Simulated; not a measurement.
Working through energies of removing a hydrogen of CH6FN2Nb, SMILES [CH3][Nb](=[NH])([NH2])[F]

Program: an electronic-structure code, Python API.

`ch6fn2nb.xyz`
```text
11

C    -1.44790    0.47590    0.14870
Nb    0.67660    0.19820    0.31200
N     0.99270   -1.05850    1.68120
N     1.50230   -0.52980   -1.52590
F     1.57190    1.91300    0.72800
H    -2.03240   -0.24770    0.70840
H    -1.73010    1.52180    0.54710
H    -1.75310    0.48360   -0.93760
H     0.24710   -1.45470    2.26460
H     1.08270    0.10380   -2.24470
H     0.95560   -1.46270   -1.66120
```

Run as a notebook:

In [1]:
```python
import dft as az
```

In [2]:
```python
def energy(molecule, charge=0, unpaired=0):
    calc = molecule.calculation().basis(gaussian='def2-SVPD').functional('r2scan')
    if charge:
        calc = calc.charge(charge)
    if unpaired:
        calc = calc.spin('collinear', total=unpaired)
    return calc.run(threads=1, pin='off').report['free_energy_ev']
```

In [3]:
```python
def without(molecule, index):
    rest = az.Crystal.molecule()
    for i, site in enumerate(molecule.cartesian_sites):
        if i != index:
            rest = rest.atom(site.symbol, site.position_ang)
    return rest
```

In [4]:
```python
ch6fn2nb = az.Crystal.molecule_from_extxyz('ch6fn2nb.xyz')
```

In [5]:
```python
whole = energy(ch6fn2nb, 0)
hydrogen = energy(az.Crystal.molecule().atom('H', (0, 0, 0)), 0, 1)
print(f'E(molecule) = {whole:.5f} eV, E(H) = {hydrogen:.5f} eV')
for index in [7, 8, 10]:
    radical = energy(without(ch6fn2nb, index), 0, 1)
    print(f'H{index}: homolysis {23.060548 * (radical + hydrogen - whole):.1f} kcal/mol')
    anion = energy(without(ch6fn2nb, index), -1)
    print(f'H{index}: loss of a proton {23.060548 * (anion - whole):.1f} kcal/mol')
```
```text
E(molecule) = -8377.02209 eV, E(H) = -13.58417 eV
H7: homolysis 107.0 kcal/mol
H7: loss of a proton 366.2 kcal/mol
H8: homolysis 111.5 kcal/mol
H8: loss of a proton 355.7 kcal/mol
H10: homolysis 112.3 kcal/mol
H10: loss of a proton 363.1 kcal/mol
```

What to keep in mind:
- Total energies depend on the basis set; only differences at equal settings carry meaning.
- The geometry is a force-field or estimated start, not a minimum of this method, and the basis set is short of its limit. All parts are taken at fixed geometry, without zero-point energy.
- def2 sets replace the cores of elements past krypton by effective core potentials.
- The spin-orbit lowering of heavy atoms is left out.
- Run time: 4.4 min on 1 thread of Arm Neoverse V1, with other jobs on the host, peak memory 0.58 GiB.
